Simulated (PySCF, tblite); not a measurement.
# C2H10SeSi3: geometry, infrared bands and NMR shifts

What infrared bands and NMR shifts should C2H10SeSi3 (`[SiH3][Se]C=C([SiH3])[SiH3]`) show?

Computed with tblite 0.8.0 and PySCF 2.14.0, with density-fitted response routines of our own, on a single molecule in the gas phase. Atoms are numbered from 0 throughout.

## Step 1: The molecule as given

16 atoms, charge 0, multiplicity 1; geometry from: force field or distance geometry start.

Bonds of the start (Å): Si0–Se1 2.29, Se1–C2 1.93, C2–C3 1.36, C3–Si4 1.84, C3–Si5 1.86, Si0–H6 1.47, Si0–H7 1.47, Si0–H8 1.47, C2–H9 1.08, Si4–H10 1.48, Si4–H11 1.47, Si4–H12 1.47, Si5–H13 1.47, Si5–H14 1.47, Si5–H15 1.48.

## Step 2: Relaxing the molecule with GFN2-xTB

What the job is given:

```
{"job": {"kind": "relax", "xc": "GFN2-xTB", "basis": "xTB"}, "charge": 0, "multiplicity": 1}
Si     2.914400     0.014700    -0.164400
Se     1.556500     1.418800     1.029600
C      0.160700     0.091600     1.044400
C     -0.836100     0.060500     0.121400
Si    -0.990300     1.273200    -1.251400
Si    -2.121300    -1.276300     0.242100
H      4.184000     0.691800    -0.449100
H      3.159400    -1.202600     0.615800
H      2.249600    -0.337000    -1.427700
H      0.178200    -0.644600     1.841000
H     -2.173500     0.968900    -2.081700
H     -1.127700     2.625600    -0.699900
H      0.207400     1.214900    -2.093200
H     -1.458000    -2.589300     0.141800
H     -3.100700    -1.129800    -0.840100
H     -2.810300    -1.171600     1.550500
```

On the command line:

```bash
> OMP_NUM_THREADS=1 python probes_run.py task.json out
```

This one command runs all jobs of the session in turn.

Log:

```text
step      E/eV     max force
  0    -482.26377    2.201
  1    -482.32373    1.520
  2    -482.35009    0.317
  3    -482.36206    0.415
  4    -482.37544    0.469
  5    -482.38233    0.258
  6    -482.38672    0.121
  7    -482.38917    0.157
  8    -482.39151    0.174
  9    -482.39379    0.112
 10    -482.39586    0.128
 11    -482.39761    0.120
 12    -482.39924    0.131
 13    -482.40060    0.098
 14    -482.40151    0.085
 15    -482.40209    0.097
 16    -482.40263    0.084
 17    -482.40325    0.095
 18    -482.40382    0.081
 19    -482.40426    0.052
 20    -482.40463    0.062
 21    -482.40501    0.051
 22    -482.40539    0.058
 23    -482.40575    0.067
 24    -482.40609    0.063
 25    -482.40644    0.060
 26    -482.40680    0.059
 27    -482.40713    0.042
 28    -482.40745    0.053
 29    -482.40779    0.060
 30    -482.40805    0.042
 31    -482.40819    0.028
 32    -482.40826    0.025
 33    -482.40834    0.035
 34    -482.40850    0.050
 35    -482.40872    0.062
 36    -482.40897    0.050
 37    -482.40916    0.031
 38    -482.40930    0.029
 39    -482.40948    0.035
 40    -482.40973    0.051
 41    -482.41005    0.051
 42    -482.41042    0.070
 43    -482.41088    0.076
 44    -482.41153    0.072
 45    -482.41244    0.080
 46    -482.41342    0.073
 47    -482.41412    0.057
 48    -482.41455    0.062
 49    -482.41496    0.055
 50    -482.41546    0.046
 51    -482.41600    0.052
 52    -482.41652    0.075
 53    -482.41698    0.076
 54    -482.41740    0.058
 55    -482.41778    0.042
 56    -482.41814    0.041
 57    -482.41851    0.052
 58    -482.41890    0.049
 59    -482.41898    0.121
 60    -482.41970    0.059
 61    -482.42022    0.062
 62    -482.42117    0.129
 63    -482.42207    0.074
 64    -482.42266    0.060
 65    -482.42211    0.168
 66    -482.42381    0.057
 67    -482.42427    0.057
 68    -482.42546    0.078
 69    -482.42614    0.050
 70    -482.42680    0.060
 71    -482.42786    0.066
 72    -482.42893    0.070
 73    -482.43007    0.101
 74    -482.43170    0.121
 75    -482.43360    0.121
 76    -482.43581    0.123
 77    -482.43787    0.119
 78    -482.43800    0.216
 79    -482.44240    0.106
 80    -482.44416    0.083
 81    -482.44731    0.092
 82    -482.44835    0.102
 83    -482.44982    0.082
 84    -482.45195    0.093
 85    -482.45452    0.170
 86    -482.45832    0.258
 87    -482.46361    0.214
 88    -482.46816    0.261
 89    -482.47172    0.084
 90    -482.47345    0.096
 91    -482.47519    0.138
 92    -482.47627    0.114
 93    -482.47722    0.100
 94    -482.47831    0.090
 95    -482.47937    0.079
 96    -482.48004    0.120
 97    -482.48053    0.096
 98    -482.48105    0.062
 99    -482.48157    0.050
100    -482.48193    0.045
101    -482.48226    0.051
102    -482.48268    0.055
103    -482.48320    0.050
104    -482.48362    0.036
105    -482.48386    0.035
106    -482.48400    0.026
107    -482.48415    0.035
108    -482.48435    0.037
109    -482.48466    0.049
110    -482.48501    0.053
111    -482.48529    0.036
112    -482.48543    0.023
113    -482.48550    0.022
114    -482.48556    0.020
115    -482.48565    0.026
116    -482.48579    0.028
117    -482.48597    0.030
118    -482.48613    0.023
119    -482.48624    0.021
120    -482.48633    0.022
121    -482.48644    0.024
122    -482.48660    0.039
123    -482.48684    0.049
124    -482.48720    0.050
125    -482.48766    0.046
126    -482.48820    0.055
127    -482.48871    0.055
128    -482.48912    0.037
129    -482.48937    0.035
130    -482.48960    0.037
131    -482.48984    0.032
132    -482.49012    0.036
133    -482.49043    0.043
134    -482.49072    0.043
135    -482.49093    0.043
136    -482.49109    0.024
137    -482.49122    0.024
138    -482.49133    0.024
139    -482.49144    0.022
140    -482.49157    0.028
141    -482.49177    0.033
142    -482.49201    0.037
143    -482.49225    0.047
144    -482.49244    0.056
145    -482.49260    0.040
146    -482.49275    0.032
147    -482.49286    0.029
148    -482.49294    0.026
149    -482.49299    0.017
150    -482.49303    0.017
151    -482.49306    0.017
152    -482.49309    0.013
153    -482.49312    0.013
154    -482.49315    0.012
155    -482.49318    0.017
156    -482.49322    0.021
157    -482.49327    0.019
158    -482.49331    0.015
159    -482.49335    0.016
160    -482.49338    0.017
161    -482.49342    0.018
162    -482.49349    0.021
163    -482.49360    0.027
164    -482.49376    0.032
165    -482.49399    0.038
166    -482.49426    0.065
167    -482.49450    0.057
168    -482.49491    0.049
169    -482.49528    0.039
170    -482.49554    0.043
171    -482.49564    0.031
172    -482.49576    0.022
173    -482.49585    0.022
174    -482.49595    0.032
175    -482.49605    0.035
176    -482.49618    0.025
177    -482.49639    0.027
178    -482.49651    0.026
179    -482.49662    0.021
180    -482.49667    0.017
181    -482.49669    0.007
```

Step by step: (not every step is listed)

```
step  energy from step 0 (eV)  largest force (eV/Å)
   0                   0.0000                2.2007
   1                  -0.0600                1.5203
   2                  -0.0863                0.3171
   3                  -0.0983                0.4150
   4                  -0.1117                0.4687
   5                  -0.1186                0.2582
   6                  -0.1230                0.1206
   7                  -0.1254                0.1571
   8                  -0.1277                0.1736
  24                  -0.1423                0.0627
  40                  -0.1460                0.0510
  56                  -0.1544                0.0414
  72                  -0.1652                0.0700
  88                  -0.2044                0.2607
 104                  -0.2198                0.0359
 120                  -0.2226                0.0217
 136                  -0.2273                0.0237
 152                  -0.2293                0.0133
 168                  -0.2311                0.0492
 176                  -0.2324                0.0252
 177                  -0.2326                0.0275
 178                  -0.2327                0.0263
 179                  -0.2328                0.0215
 180                  -0.2329                0.0166
 181                  -0.2329                0.0075
```

Close pairs (by a distance rule), those that changed most:

```
   bond  before (Å)  after (Å)  change (Å)
 C3–Si4       1.838      1.892      +0.054
  C2–C3       1.359      1.329      -0.030
 C3–Si5       1.858      1.887      +0.029
Si5–H15       1.482      1.464      -0.018
Si0–Se1       2.289      2.276      -0.014
Si4–H10       1.477      1.465      -0.012
 Si0–H6       1.467      1.455      -0.012
 Se1–C2       1.926      1.915      -0.012
```

The next job starts from the end point, and lists it.

## Step 3: Infrared spectrum with GFN2-xTB

What the job is given:

```
{"job": {"kind": "ir", "xc": "GFN2-xTB", "basis": "xTB"}, "charge": 0, "multiplicity": 1}
Si     3.469670    -0.172804     0.220560
Se     1.699393     1.114992    -0.401120
C      0.309365    -0.140021    -0.003533
C     -0.985702     0.045372    -0.239019
Si    -1.599735     1.646352    -1.038968
Si    -2.205197    -1.316035     0.230281
H      4.628223     0.695773     0.077612
H      3.269136    -0.606546     1.602613
H      3.542597    -1.340711    -0.656779
H      0.703161    -1.042372     0.451998
H     -3.059721     1.563887    -1.125354
H     -1.205398     2.786997    -0.208529
H     -1.019838     1.766187    -2.379143
H     -1.487962    -2.431617     0.855419
H     -2.880521    -1.786690    -0.980754
H     -3.185069    -0.773820     1.173785
```

Log:

```text
mode    cm-1     km/mol
  1      19.3      1.19
  2      62.1      0.11
  3      66.4      0.28
  4      77.6      0.20
  5      78.9      0.67
  6     121.8      0.23
  7     151.1      0.09
  8     178.0      0.93
  9     279.8      5.67
 10     308.5      0.02
 11     371.8     36.54
 12     495.8     20.41
 13     505.6     26.11
 14     508.4      2.62
 15     514.4     15.22
 16     521.0     12.51
 17     583.7    151.77
 18     594.0    138.29
 19     654.0     13.06
 20     742.9    166.16
 21     747.6    762.01
 22     770.7    357.08
 23     771.1     85.16
 24     772.8     95.53
 25     780.2    101.32
 26     782.3    117.82
 27     787.1    252.06
 28     787.7    299.41
 29     798.6    446.47
 30     945.7    158.75
 31    1242.2     74.49
 32    1571.5    320.84
 33    2232.7    201.74
 34    2240.3     77.81
 35    2241.6     73.51
 36    2245.5    189.02
 37    2252.8    529.42
 38    2256.7    523.10
 39    2263.3    392.53
 40    2269.5    156.92
 41    2334.3    228.37
 42    2974.4     34.10
```

Which atoms move in the most intense modes:

```
cm⁻¹  km/mol                                   atoms
 748   762.0               H6 36 %, H8 33 %, H7 17 %
 771   357.1  H10 24 %, H12 21 %, H14 15 %, H15 14 %
 788   299.4    H13 31 %, H14 19 %, H7 19 %, H8 18 %
 799   446.5  H13 19 %, H15 17 %, H14 16 %, H10 12 %
1572   320.8                        C3 55 %, C2 43 %
2253   529.4                      H14 42 %, H15 38 %
2257   523.1            H15 37 %, H14 37 %, H10 22 %
2263   392.5                        H8 58 %, H7 37 %
```

## Step 4: Nuclear shieldings: PBE0/pcSseg-1

The job, as its differences from that of step 3:

```diff
@@ -1,2 +1,2 @@
-{"job": {"kind": "ir", "xc": "GFN2-xTB", "basis": "xTB"}, "charge": 0, "multiplicity": 1}
+{"job": {"kind": "nmr", "xc": "PBE0", "basis": "pcSseg-1"}, "charge": 0, "multiplicity": 1}
 Si     3.469670    -0.172804     0.220560
```

Level: GIAO PBE0/pcSseg-1 NMR shielding, non-relativistic, gas phase.

Log:

```text
coarse grid: 61648 points
cycle   1  E = -3351.1462871752  dE = -7.877e-01  |g| = 7.269e-01  |ddm| = 3.806e+00
cycle   2  E = -3351.1212771025  dE =  2.501e-02  |g| = 5.776e-01  |ddm| = 7.926e-01
cycle   3  E = -3351.1656512086  dE = -4.437e-02  |g| = 2.568e-01  |ddm| = 7.426e-01
cycle   4  E = -3351.1836752441  dE = -1.802e-02  |g| = 4.466e-02  |ddm| = 2.983e-01
cycle   5  E = -3351.1840323316  dE = -3.571e-04  |g| = 1.734e-02  |ddm| = 5.232e-02
cycle   6  E = -3351.1841132608  dE = -8.093e-05  |g| = 3.288e-03  |ddm| = 1.991e-02
cycle   7  E = -3351.1841164463  dE = -3.185e-06  |g| = 9.212e-04  |ddm| = 5.213e-03
final grid: 124992 points
cycle   8  E = -3351.1841826436  dE =  5.314e-08  |g| = 1.094e-03  |ddm| = 3.145e-03
cycle   9  E = -3351.1841824480  dE =  1.957e-07  |g| = 1.438e-03  |ddm| = 3.568e-03
cycle  10  E = -3351.1841829970  dE = -5.490e-07  |g| = 1.508e-04  |ddm| = 1.937e-03
cycle  11  E = -3351.1841830023  dE = -5.399e-09  |g| = 2.552e-05  |ddm| = 1.709e-04
cycle  12  E = -3351.1841830025  dE = -1.692e-10  |g| = 4.623e-06  |ddm| = 3.115e-05
converged SCF energy = -3351.1841830025

GIAO shielding tensors (ppm)
atom      isotropic    diamagn.    paramagn.     s11        s22        s33       span
  0 Si     408.725     879.799    -471.073    371.237    397.721    457.218     85.982
  1 Se    1803.495    3003.139   -1199.644   1141.863   1775.377   2493.245   1351.382
  2 C       21.828     258.343    -236.515    -89.568     30.920    124.132    213.700
  3 C       52.535     264.392    -211.857    -44.822     20.325    182.103    226.925
  4 Si     435.427     881.020    -445.594    417.078    419.993    469.210     52.132
  5 Si     410.753     880.730    -469.978    352.612    414.822    464.824    112.212
  6 H       27.056      28.223      -1.167     23.120     24.748     33.301     10.182
  7 H       26.855      29.148      -2.293     22.637     25.004     32.923     10.286
  8 H       26.864      28.885      -2.021     22.462     24.951     33.177     10.715
  9 H       24.053      35.984     -11.932     18.871     22.318     30.969     12.098
 10 H       27.606      29.097      -1.491     23.734     26.534     32.549      8.815
 11 H       27.414      29.507      -2.092     23.491     26.985     31.767      8.276
 12 H       27.427      29.411      -1.984     23.660     26.740     31.882      8.223
 13 H       27.537      29.744      -2.207     24.127     26.743     31.742      7.616
 14 H       27.282      29.137      -1.854     24.043     25.586     32.219      8.176
 15 H       27.284      29.229      -1.945     23.992     25.659     32.201      8.209
```

Wall time 48 s (1 thread of Arm Neoverse V2, shared host); peak memory 0.85 GiB.

Shifts follow as δ = σ(reference) − σ, with reference shieldings (ppm) from runs at the same level and on the same kind of geometry: 1H TMS 31.72, 13C TMS 186.9, 29Si TMS 349.2, 77Se Me2Se 1758. The references are single molecules in the gas phase. Atoms listed in one row are averaged.

```
        atoms                         environment  σ (ppm)  δ (ppm)
           C2                           alkene CH     21.8    165.1
           C3     fully substituted alkene carbon     52.5    134.4
           H9            hydrogen on an alkene CH    24.05     7.66
   H6, H7, H8  hydrogen on a silicon bonded to Se    26.92     4.79
H13, H14, H15   hydrogen on a silicon bonded to C    27.37     4.35
H10, H11, H12   hydrogen on a silicon bonded to C    27.48     4.23
          Si0           silicon bonded to Se, 3 H    408.7    -59.6
          Si5            silicon bonded to C, 3 H    410.8    -61.6
          Si4            silicon bonded to C, 3 H    435.4    -86.3
          Se1            selenium bonded to C, Si     1803      -45
```

Charges from the same density, by scheme (e):

```
atoms  Mulliken    IAO  Hirshfeld  ESP fit
  Si0      0.49   0.49       0.28     0.28
  Se1     -0.29  -0.04      -0.01    -0.14
   C2     -0.15  -0.23      -0.06    -0.35
   C3     -0.68  -0.56      -0.20    -0.14
  Si4      0.57   0.58       0.29     0.37
  Si5      0.57   0.62       0.31     0.41
```

Mayer bond orders: Si0–Se1 0.92, Se1–C2 1.07, C2–C3 1.86, C3–Si4 0.85, C3–Si5 0.86.

Orbitals, density, ELF and potential are computed afterwards from the orbital file.

Frontier orbitals at PBE0/pcSseg-1, with the share of their density that lies nearest to each atom:

```
orbital  energy (eV)                                  lies on
   HOMO        -6.62                Se1 59 %; C3 20 %; C2 6 %
   LUMO        -0.87  C2, C3 about 29 % each; Se1 8 %; H9 7 %
```

ELF in a plane through or near 10 of the atoms.

Ten even steps from ' ' (0.00) to '@' (1.00):
```
                                                        
                                                        
                                                        
                                ..                      
                  ..====::    ..::::......              
                ..++%%%%**    ----..::%%@@%%..          
      ++@@@@::  ::**--==##..  ::==##::@@@@@@**          
    ..@@@@@@@@::==--****==..  ==::**--@@@@@@##          
    ::@@@@@@@@::##**----**--::##@@**==%%@@%%::          
      %%@@@@..##..%%++++%%::%%..==##..                  
      ..++==::##::++..--==##%%..++%%::                  
        ....::..::..  ##@@##==**@@==  ::::              
          ..--==--  ..@@@@%%  ::..##**----..            
              ....    ##@@..  ##**::::----              
                            ++@@@@@@==....              
                          ..@@@@@@@@++                  
                          ..##@@@@@@--                  
                              ==**==                    
                                                        
                                                        
```
The map spans 14.4 Å across and 10.7 Å up, centred on the molecule. Atoms in the plane (x, y in Å): Si0 (-3.5, 0.0), Se1 (-1.6, 1.2), C2 (-0.3, -0.2), C3 (1.0, 0.0), Si4 (1.7, 1.7), Si5 (2.1, -1.5), H6 (-4.6, 0.9), H9 (-0.8, -1.1), H10 (3.2, 1.6), H13 (1.3, -2.7).

log10 of the density (e/Å³) in the same plane.

Ten even steps from '0' (-4.0) to '9' (1.9):
```
0000000000000000000000000000
0000000000000000110000000000
0000000000110112222110000000
0000000012222223333221000000
0000111223343334444332100000
0001222334554445555543210000
0013444445666445796664320000
0124565556996545786665320000
0124676666886656665554210000
0124567966666777765433210000
0123457975557978765432210000
0012445655457666665543210000
0001344554456555688553210000
0001223333344445677553210000
0000112222223346765443110000
0000001110011345654332100000
0000000000001234443221000000
0000000000000123332110000000
0000000000000011111000000000
0000000000000000000000000000
```
The map spans 14.4 Å across and 10.7 Å up, centred on the molecule. Atoms in the plane (x, y in Å): Si0 (-3.5, 0.0), Se1 (-1.6, 1.2), C2 (-0.3, -0.2), C3 (1.0, 0.0), Si4 (1.7, 1.7), Si5 (2.1, -1.5), H6 (-4.6, 0.9), H9 (-0.8, -1.1), H10 (3.2, 1.6), H13 (1.3, -2.7).

On the surface of density 0.002 e/bohr³ the electrostatic potential runs from -0.69 V near Se1 to 1.28 V near H9.

## Step 5: Outcome

```
                                                              quantity                       value
                             strongest single infrared mode (GFN2-xTB)        748 cm⁻¹, 762 km/mol
                                          zero-point energy (GFN2-xTB)               58.5 kcal/mol
                                13C shifts against TMS (PBE0/pcSseg-1)            165.1, 134.4 ppm
1H shifts against TMS (PBE0/pcSseg-1, means over atoms taken as alike)  7.66, 4.79, 4.35, 4.23 ppm
                               29Si shifts against TMS (PBE0/pcSseg-1)     -59.6, -61.6, -86.3 ppm
                             77Se shifts against Me2Se (PBE0/pcSseg-1)                     -45 ppm
                                 surface potential, least and greatest          -0.69 V and 1.28 V
```

The optimisation took 181 steps and gained 0.233 eV; among the close pairs (by a distance rule), C3–Si4 changed most, from 1.838 to 1.892 Å. No mode is imaginary among the 42: a minimum at this level. The strongest single mode, at 748 cm⁻¹, is carried by H6, H8, H7. GFN2-xTB is a fitted tight-binding method: band positions and strengths are rough. Its intensities can rank the bands wrongly. The most deshielded hydrogen is H9 (hydrogen on an alkene CH), at 7.66 ppm: olefinic region. At PBE0/pcSseg-1: The largest span, 1351 ppm, is at Se1, where the paramagnetic term is -1200 ppm. At PBE0/pcSseg-1, counted by nearest atom on the grid, the HOMO lies on Se1 59 %; C3 20 %, the LUMO on C2, C3 about 29 % each; Se1 8 %. Spin-orbit coupling is left out, which matters for shieldings and couplings at and beside the heavy atoms.
